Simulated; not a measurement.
# BrH2OSi radical: an energy map over bond length O1–Si2 and bond length Si2–Br3

A grid of calculations on BrH₂OSi, SMILES O[SiH]Br, spin multiplicity 2, to see where the energy is lowest and how it rises around there.

The runs use an electronic-structure code; UKS B3LYP-D4/def2-TZVP.

## Step 1: The system as given

SMILES `O[SiH]Br`, 5 atoms, charge 0, spin multiplicity 2.

Atoms are counted from 1 here; the program's logs count them from 0.

Bond lengths: O1–Si2 1.680 Å, O1–H4 0.975 Å, Si2–Br3 2.264 Å, Si2–H5 1.510 Å. Angles: Si2–O1–H4 115.4°, O1–Si2–Br3 112.1°, O1–Si2–H5 104.1°, Br3–Si2–H5 107.8°.

As a file:

```xyz
5

O    -1.2179    0.0410   -0.1204
Si    0.4043    0.4762   -0.1628
Br    1.7728   -1.3220   -0.0218
H    -1.5061   -0.5702   -0.8232
H     0.5970    1.3014    1.0868
```

This geometry comes from a loose relaxation at PBE in a small basis, which is not shown.

## Step 2: The minimum at this level

Contents of input.yaml:

```yaml
crystal:
  periodic: [false, false, false]
  atoms:
    - { symbol: O, position_ang: [-1.217949, 0.04099, -0.120392] }
    - { symbol: Si, position_ang: [0.404299, 0.476178, -0.162784] }
    - { symbol: Br, position_ang: [1.772823, -1.322011, -0.021827] }
    - { symbol: H, position_ang: [-1.506143, -0.570191, -0.823245] }
    - { symbol: H, position_ang: [0.59697, 1.301434, 1.086847] }
magnetization:
  spin_polarized: true
  initial_magnetization: 1
basis:
  gaussian: { orbitals: def2-TZVP }
hamiltonian:
  xc: { name: B3LYP }
  dispersion: d4
output:
  forces: true
relax:
  f_tol: 0.003
  max_steps: 120
```

The run is started by

```console
> dft run input.yaml --threads 1 --pin off --max-ram 2560MiB --backend cpu --events-out ev --progress --plain --runs-dir out
```

Standard output:

```text
Warning: RAYON_NUM_THREADS=1 ignored (pool sized by the plan → 1); use --threads N
The last accepted step is kept in <dir> (removed where the run ends without a failure and the disk answers)
Engine: dft, aarch64-unknown-linux-gnu
Functional definition: B3LYP
  parameter a0 = 0.2
  parameter ax = 0.72
  parameter ac = 0.81
  exchange = (1 - a0 - ax)*slater_x + ax*b88_x + a0*exact_x
  correlation = (1 - ac)*vwn_rpa_c + ac*lyp_c
913 factors; their error is unknown
mean field evaluation 1: about -80001.6014 eV, gradient 4.0e1 eV
mean field evaluation 2: about -79975.0803 eV, gradient 8.8e1 eV
mean field evaluation 4: about -80006.8209 eV, gradient 2.9e0 eV
mean field evaluation 8: about -80006.8575 eV, gradient 6.1e-2 eV
mean field evaluation 16: about -80007.2309 eV, gradient 8.9e-5 eV
mean field -80007.23091543 eV, -2940.2115052930 hartree, gradient 8.7e-6 eV, S^2 0.752292; 0 other end points of the search recorded, 0 dependent functions left out
the calculation of the forces begins
reference -80007.23113806 eV, -2940.2115134747 hartree; 30, 29 occupied and 98, 99 virtual orbitals, 913 factors
relax step   1: F+E_penalty+E_count = -80007.40381633 eV  Δ(F+E_penalty+E_count) = +0.000e0 eV  max|allowed force component| = 7.319e-1 eV/Å  Δτ_max = 0.0000 Å  (32 SCF iters, accepted)
these checks for a lower state are left out or cut short: starts, cluster_reference, orbital_swaps, neighbouring_geometries, increment
913 factors; their error is unknown
mean field -80007.24872173 eV, -2940.2121596626 hartree, gradient 1.5e-5 eV, S^2 0.752218; 0 other end points of the search recorded, 0 dependent functions left out
the calculation of the forces begins
reference -80007.24894340 eV, -2940.2121678089 hartree; 30, 29 occupied and 98, 99 virtual orbitals, 913 factors
relax step   2: F+E_penalty+E_count = -80007.42257635 eV  Δ(F+E_penalty+E_count) = -1.876e-2 eV  max|allowed force component| = 5.295e-1 eV/Å  Δτ_max = 0.0293 Å  (34 SCF iters, accepted)
these checks for a lower state are left out or cut short: starts, cluster_reference, orbital_swaps, neighbouring_geometries, increment
913 factors; their error is unknown
mean field evaluation 32: about -80007.2553 eV, gradient 1.6e-5 eV
mean field -80007.25528378 eV, -2940.2124008136 hartree, gradient 1.6e-5 eV, S^2 0.752171; 0 other end points of the search recorded, 0 dependent functions left out
the calculation of the forces begins
reference -80007.25550471 eV, -2940.2124089324 hartree; 30, 29 occupied and 98, 99 virtual orbitals, 913 factors
relax step   3: F+E_penalty+E_count = -80007.42948601 eV  Δ(F+E_penalty+E_count) = -6.910e-3 eV  max|allowed force component| = 9.457e-2 eV/Å  Δτ_max = 0.0265 Å  (32 SCF iters, accepted)
these checks for a lower state are left out or cut short: starts, cluster_reference, orbital_swaps, neighbouring_geometries, increment
913 factors; their error is unknown
mean field -80007.25546932 eV, -2940.2124076320 hartree, gradient 1.3e-5 eV, S^2 0.752221; 0 other end points of the search recorded, 0 dependent functions left out
the calculation of the forces begins
reference -80007.25569001 eV, -2940.2124157421 hartree; 30, 29 occupied and 98, 99 virtual orbitals, 913 factors
relax step   4: F+E_penalty+E_count = -80007.42941930 eV  Δ(F+E_penalty+E_count) = +6.671e-5 eV  max|allowed force component| = 2.216e-1 eV/Å  Δτ_max = 0.0220 Å  (33 SCF iters, rejected (line search))
these checks for a lower state are left out or cut short: starts, cluster_reference, orbital_swaps, neighbouring_geometries, increment
913 factors; their error is unknown
mean field -80007.25690393 eV, -2940.2124603530 hartree, gradient 1.3e-5 eV, S^2 0.752192; 0 other end points of the search recorded, 0 dependent functions left out
the calculation of the forces begins
reference -80007.25712459 eV, -2940.2124684622 hartree; 30, 29 occupied and 98, 99 virtual orbitals, 913 factors
relax step   5: F+E_penalty+E_count = -80007.43128811 eV  Δ(F+E_penalty+E_count) = -1.802e-3 eV  max|allowed force component| = 3.329e-2 eV/Å  Δτ_max = 0.0109 Å  (33 SCF iters, accepted)
these checks for a lower state are left out or cut short: starts, cluster_reference, orbital_swaps, neighbouring_geometries, increment
913 factors; their error is unknown
mean field -80007.25722928 eV, -2940.2124723094 hartree, gradient 1.3e-5 eV, S^2 0.752190; 0 other end points of the search recorded, 0 dependent functions left out
the calculation of the forces begins
reference -80007.25745006 eV, -2940.2124804230 hartree; 30, 29 occupied and 98, 99 virtual orbitals, 913 factors
relax step   6: F+E_penalty+E_count = -80007.43149573 eV  Δ(F+E_penalty+E_count) = -2.076e-4 eV  max|allowed force component| = 2.674e-2 eV/Å  Δτ_max = 0.0102 Å  (35 SCF iters, accepted)
these checks for a lower state are left out or cut short: starts, cluster_reference, orbital_swaps, neighbouring_geometries, increment
913 factors; their error is unknown
mean field -80007.25721533 eV, -2940.2124717965 hartree, gradient 1.3e-5 eV, S^2 0.752199; 0 other end points of the search recorded, 0 dependent functions left out
the calculation of the forces begins
reference -80007.25743614 eV, -2940.2124799112 hartree; 30, 29 occupied and 98, 99 virtual orbitals, 913 factors
relax step   7: F+E_penalty+E_count = -80007.43150004 eV  Δ(F+E_penalty+E_count) = -4.310e-6 eV  max|allowed force component| = 3.140e-2 eV/Å  Δτ_max = 0.0094 Å  (34 SCF iters, accepted)
these checks for a lower state are left out or cut short: starts, cluster_reference, orbital_swaps, neighbouring_geometries, increment
913 factors; their error is unknown
mean field evaluation 64: about -80007.2572 eV, gradient 2.5e-1 eV
mean field -80007.25733464 eV, -2940.2124761812 hartree, gradient 1.3e-5 eV, S^2 0.752194; 0 other end points of the search recorded, 0 dependent functions left out
the calculation of the forces begins
reference -80007.25755543 eV, -2940.2124842949 hartree; 30, 29 occupied and 98, 99 virtual orbitals, 913 factors
relax step   8: F+E_penalty+E_count = -80007.43159822 eV  Δ(F+E_penalty+E_count) = -9.819e-5 eV  max|allowed force component| = 5.022e-3 eV/Å  Δτ_max = 0.0062 Å  (34 SCF iters, accepted)
these checks for a lower state are left out or cut short: starts, cluster_reference, orbital_swaps, neighbouring_geometries, increment
913 factors; their error is unknown
mean field -80007.25732862 eV, -2940.2124759600 hartree, gradient 1.2e-5 eV, S^2 0.752195; 0 other end points of the search recorded, 0 dependent functions left out
the calculation of the forces begins
reference -80007.25754939 eV, -2940.2124840732 hartree; 30, 29 occupied and 98, 99 virtual orbitals, 913 factors
relax step   9: F+E_penalty+E_count = -80007.43160076 eV  Δ(F+E_penalty+E_count) = -2.541e-6 eV  max|allowed force component| = 1.256e-3 eV/Å  Δτ_max = 0.0010 Å  (36 SCF iters, accepted)
913 factors; their error is unknown
mean field evaluation 96: about -80007.2573 eV, gradient 2.4e-3 eV
mean field -80007.25732862 eV, -2940.2124759600 hartree, gradient 1.2e-5 eV, S^2 0.752195; 1 other end points of the search recorded, 0 dependent functions left out
the calculation of the forces begins
reference -80007.25754939 eV, -2940.2124840732 hartree; 30, 29 occupied and 98, 99 virtual orbitals, 913 factors
Total energy: -80007.43182153 eV, -2940.2188884563 hartree
Atom 0 at    -1.185497     0.060730    -0.153408 Å, force     0.000602     0.000271    -0.000136 eV/Å
Atom 1 at     0.402274     0.492938    -0.155205 Å, force     0.000699    -0.001163     0.000377 eV/Å
Atom 2 at     1.741244    -1.319234    -0.033974 Å, force     0.000016     0.000035    -0.000504 eV/Å
Atom 3 at    -1.490866    -0.595422    -0.787183 Å, force    -0.000060     0.000478     0.000535 eV/Å
Atom 4 at     0.582846     1.287388     1.088369 Å, force    -0.001256     0.000379    -0.000272 eV/Å
Dipole moment:    -0.188051     0.038194    -0.209048 e Å
```

It took 78 s on 1 thread of Arm Neoverse V1, shared host; peak memory 0.33 GiB.

Step by step:

| step | energy from step 1 (eV) | largest force component (eV/Å) |
| --- | --- | --- |
| 1 | 0.0000 | 0.7319 |
| 2 | -0.0188 | 0.5295 |
| 3 | -0.0257 | 0.0946 |
| 4 | -0.0256 | 0.2216 |
| 5 | -0.0275 | 0.0333 |
| 6 | -0.0277 | 0.0267 |
| 7 | -0.0277 | 0.0314 |
| 8 | -0.0278 | 0.0050 |
| 9 | -0.0278 | 0.0013 |

Close pairs (by a distance rule), those that changed most:

| bond | before (Å) | after (Å) | change (Å) |
| --- | --- | --- | --- |
| O1–Si2 | 1.680 | 1.646 | -0.035 |
| Si2–H5 | 1.510 | 1.487 | -0.023 |
| O1–H4 | 0.975 | 0.962 | -0.013 |
| Si2–Br3 | 2.264 | 2.256 | -0.008 |

## Step 3: Setting up the map

- bond length O1–Si2: 9 values from 1.448 to 2.057 Å
- bond length Si2–Br3: 9 values from 1.850 to 3.385 Å

Nothing else is relaxed (all other coordinates rigid). Energies count from the relaxed molecule at the same level. Points are written as (first, second).

Of the runs on the grid, 3 are shown in the steps below; the others differ only in the two coordinates.

## Step 4: Grid point (1.753 Å, 3.385 Å)

Contents of input.yaml:

```yaml
crystal:
  periodic: [false, false, false]
  atoms:
    - { symbol: O, position_ang: [-1.185497, 0.06073, -0.153408] }
    - { symbol: Si, position_ang: [0.505954, 0.521161, -0.155323] }
    - { symbol: Br, position_ang: [2.514613, -2.197375, 0.026543] }
    - { symbol: H, position_ang: [-1.490866, -0.595422, -0.787183] }
    - { symbol: H, position_ang: [0.686526, 1.31561, 1.088252] }
magnetization:
  spin_polarized: true
  initial_magnetization: 1
basis:
  gaussian: { orbitals: def2-TZVP }
hamiltonian:
  xc: { name: B3LYP }
  dispersion: d4
output:
  forces: true
```

The run is started by

```console
> dft run input.yaml --threads 1 --pin off --max-ram 2560MiB --backend cpu --events-out ev --progress --plain --runs-dir out
```

Standard output:

```text
Warning: RAYON_NUM_THREADS=1 ignored (pool sized by the plan → 1); use --threads N
[... 7 set-up lines as earlier in the session ...]
913 factors; their error is unknown
mean field evaluation 1: about -79998.1060 eV, gradient 4.1e1 eV
mean field evaluation 2: about -79954.5441 eV, gradient 1.0e2 eV
mean field evaluation 4: about -80003.6435 eV, gradient 1.3e1 eV
mean field evaluation 8: about -80004.7633 eV, gradient 1.2e-1 eV
mean field evaluation 16: about -80005.1445 eV, gradient 3.1e-3 eV
mean field evaluation 32: about -80005.0843 eV, gradient 2.4e0 eV
mean field -80005.14453633 eV, -2940.1348322754 hartree, gradient 1.7e-5 eV, S^2 0.782742; 4 other end points of the search recorded, 0 dependent functions left out
the calculation of the forces begins
reference -80005.14477079 eV, -2940.1348408915 hartree; 30, 29 occupied and 98, 99 virtual orbitals, 913 factors
Total energy: -80005.27847173 eV, -2940.1397543106 hartree
Atom 0 at    -1.185497     0.060730    -0.153408 Å, force     2.596253     1.029116     0.484659 eV/Å
Atom 1 at     0.505954     0.521161    -0.155323 Å, force    -1.724008    -2.203256    -0.502324 eV/Å
Atom 2 at     2.514613    -2.197375     0.026543 Å, force    -0.787385     1.056061    -0.089319 eV/Å
Atom 3 at    -1.490866    -0.595422    -0.787183 Å, force     0.183186    -0.057757    -0.180289 eV/Å
Atom 4 at     0.686526     1.315610     1.088252 Å, force    -0.268045     0.175836     0.287272 eV/Å
Dipole moment:    -0.594075     0.673120    -0.218457 e Å
```

Wall time 12 s (1 thread of Arm Neoverse V1, shared host); peak memory 0.32 GiB.

Energy on the map's scale: 208 kJ/mol.

## Step 5: Grid point (1.676 Å, 2.234 Å)

Contents of input.yaml:

```yaml
crystal:
  periodic: [false, false, false]
  atoms:
    - { symbol: O, position_ang: [-1.185497, 0.06073, -0.153408] }
    - { symbol: Si, position_ang: [0.431658, 0.500937, -0.155238] }
    - { symbol: Br, position_ang: [1.757313, -1.293217, -0.035213] }
    - { symbol: H, position_ang: [-1.490866, -0.595422, -0.787183] }
    - { symbol: H, position_ang: [0.612229, 1.295386, 1.088336] }
magnetization:
  spin_polarized: true
  initial_magnetization: 1
basis:
  gaussian: { orbitals: def2-TZVP }
hamiltonian:
  xc: { name: B3LYP }
  dispersion: d4
output:
  forces: true
```

The run is started by

```console
> dft run input.yaml --threads 1 --pin off --max-ram 2560MiB --backend cpu --events-out ev --progress --plain --runs-dir out
```

Standard output:

```text
Warning: RAYON_NUM_THREADS=1 ignored (pool sized by the plan → 1); use --threads N
[... 7 set-up lines as earlier in the session ...]
913 factors; their error is unknown
mean field evaluation 1: about -80001.5606 eV, gradient 4.0e1 eV
mean field evaluation 2: about -79975.8103 eV, gradient 8.7e1 eV
mean field evaluation 4: about -80006.8324 eV, gradient 2.8e0 eV
mean field evaluation 8: about -80006.8681 eV, gradient 6.2e-2 eV
mean field evaluation 16: about -80007.2415 eV, gradient 1.1e-4 eV
mean field -80007.24147207 eV, -2940.2118932424 hartree, gradient 3.5e-5 eV, S^2 0.752203; 0 other end points of the search recorded, 0 dependent functions left out
the calculation of the forces begins
reference -80007.24169356 eV, -2940.2119013820 hartree; 30, 29 occupied and 98, 99 virtual orbitals, 913 factors
Total energy: -80007.41586738 eV, -2940.2183021520 hartree
Atom 0 at    -1.185497     0.060730    -0.153408 Å, force     0.743108     0.258521     0.064584 eV/Å
Atom 1 at     0.431658     0.500937    -0.155238 Å, force    -0.921302    -0.050946    -0.049261 eV/Å
Atom 2 at     1.757313    -1.293217    -0.035213 Å, force     0.149401    -0.201749     0.009507 eV/Å
Atom 3 at    -1.490866    -0.595422    -0.787183 Å, force     0.058476    -0.001764    -0.019851 eV/Å
Atom 4 at     0.612229     1.295386     1.088336 Å, force    -0.029682    -0.004061    -0.004978 eV/Å
Dipole moment:    -0.142124     0.021959    -0.204853 e Å
```

It took 7.6 s on 1 thread of Arm Neoverse V1, shared host; peak memory 0.32 GiB.

On the map this point reads 1.5 kJ/mol.

## Step 6: Point (1.829 Å, 2.617 Å)

Contents of input.yaml:

```yaml
crystal:
  periodic: [false, false, false]
  atoms:
    - { symbol: O, position_ang: [-1.185497, 0.06073, -0.153408] }
    - { symbol: Si, position_ang: [0.579286, 0.541123, -0.155406] }
    - { symbol: Br, position_ang: [2.132214, -1.560623, -0.014802] }
    - { symbol: H, position_ang: [-1.490866, -0.595422, -0.787183] }
    - { symbol: H, position_ang: [0.759857, 1.335572, 1.088169] }
magnetization:
  spin_polarized: true
  initial_magnetization: 1
basis:
  gaussian: { orbitals: def2-TZVP }
hamiltonian:
  xc: { name: B3LYP }
  dispersion: d4
output:
  forces: true
```

The run is started by

```console
> dft run input.yaml --threads 1 --pin off --max-ram 2560MiB --backend cpu --events-out ev --progress --plain --runs-dir out
```

Standard output:

```text
Warning: RAYON_NUM_THREADS=1 ignored (pool sized by the plan → 1); use --threads N
[... 7 set-up lines as earlier in the session ...]
913 factors; their error is unknown
mean field evaluation 1: about -80000.1860 eV, gradient 4.1e1 eV
mean field evaluation 2: about -79947.5025 eV, gradient 1.1e2 eV
mean field evaluation 4: about -80005.6164 eV, gradient 8.6e0 eV
mean field evaluation 8: about -80005.9834 eV, gradient 1.8e-1 eV
mean field evaluation 16: about -80006.3587 eV, gradient 6.8e-4 eV
mean field -80006.35870692 eV, -2940.1794522216 hartree, gradient 4.8e-5 eV, S^2 0.753946; 0 other end points of the search recorded, 0 dependent functions left out
the calculation of the forces begins
reference -80006.35893435 eV, -2940.1794605794 hartree; 30, 29 occupied and 98, 99 virtual orbitals, 913 factors
Total energy: -80006.51949345 eV, -2940.1853610175 hartree
Atom 0 at    -1.185497     0.060730    -0.153408 Å, force     3.270889     1.177227     0.393180 eV/Å
Atom 1 at     0.579286     0.541123    -0.155406 Å, force    -2.146598    -2.786643    -0.253635 eV/Å
Atom 2 at     2.132214    -1.560623    -0.014802 Å, force    -1.313232     1.742744    -0.080355 eV/Å
Atom 3 at    -1.490866    -0.595422    -0.787183 Å, force     0.280262    -0.085733    -0.160221 eV/Å
Atom 4 at     0.759857     1.335572     1.088169 Å, force    -0.091320    -0.047595     0.101032 eV/Å
Dipole moment:    -0.239419     0.340613    -0.206316 e Å
```

It took 7.2 s on 1 thread of Arm Neoverse V1, shared host; peak memory 0.32 GiB.

That is 88 kJ/mol from the zero.

## Step 7: The map

81 points were computed. Energies in kJ/mol, from the relaxed molecule at the same level:

```
bond length Si2–Br3 (Å) ↓, bond length O1–Si2 (Å) →  1.448  1.524  1.600  1.676  1.753  1.829  1.905  1.981  2.057
                                              3.385    262    209    189    191    208    233    263    296    330
                                              3.193    234    181    161    163    180    205    236    269    303
                                              3.001    200    147    127    128    145    170    201    234    268
                                              2.809    162    108     88     89    105    130    160    192    226
                                              2.617    125     70     48     49     64     88    117    149    182
                                              2.426     95     39     16     15     29     52     81    112    144
                                              2.234     87     28      4      2     14     36     64     94    125
                                              2.042    129     69     42     38     49     69     95    125    155
                                              1.850    284    221    192    185    194    213    237    265    294
```

On the same grid, largest force on an atom (eV/Å):

| bond length Si2–Br3 (Å) ↓, bond length O1–Si2 (Å) → | 1.448 | 1.524 | 1.600 | 1.676 | 1.753 | 1.829 | 1.905 | 1.981 | 2.057 |
| --- | --- | --- | --- | --- | --- | --- | --- | --- | --- |
| 3.385 | 10.7 | 5.4 | 2.2 | 1.8 | 2.8 | 3.7 | 4.1 | 4.3 | 4.3 |
| 3.193 | 10.7 | 5.5 | 2.4 | 1.9 | 2.9 | 3.7 | 4.1 | 4.3 | 4.4 |
| 3.001 | 10.9 | 5.6 | 2.6 | 2.1 | 3.0 | 3.7 | 4.1 | 4.3 | 4.4 |
| 2.809 | 11.0 | 5.7 | 2.7 | 2.2 | 2.9 | 3.7 | 4.1 | 4.3 | 4.4 |
| 2.617 | 11.0 | 5.8 | 2.6 | 2.1 | 2.8 | 3.5 | 4.0 | 4.2 | 4.2 |
| 2.426 | 10.9 | 5.6 | 2.2 | 1.5 | 2.5 | 3.4 | 3.8 | 4.0 | 4.1 |
| 2.234 | 10.5 | 5.1 | 1.5 | 0.9 | 2.4 | 3.3 | 3.8 | 4.1 | 4.1 |
| 2.042 | 10.8 | 5.5 | 4.3 | 4.2 | 5.1 | 5.7 | 6.1 | 6.2 | 6.2 |
| 1.850 | 13.3 | 13.1 | 12.9 | 12.8 | 13.0 | 13.4 | 13.6 | 13.7 | 13.7 |

## Step 8: Outcome

| quantity | value |
| --- | --- |
| lowest point | (1.676 Å, 2.234 Å), 1.5 kJ/mol |
| highest computed point | (2.057 Å, 3.385 Å), 329 kJ/mol above the lowest |
| largest force on an atom (eV/Å) | 0.9 at (1.676 Å, 2.234 Å) to 13.7 at (1.981 Å, 1.850 Å); 0.9 at the lowest point |
| time for the whole task | 13 min on 1 thread, shared host |

**Reading.** The lowest computed point is at (1.676 Å, 2.234 Å), 1.5 kJ/mol from the relaxed molecule at the same level. The highest computed point, (2.057 Å, 3.385 Å), lies 329 kJ/mol above the lowest. Round the minimum the two coordinates are nearly uncoupled.
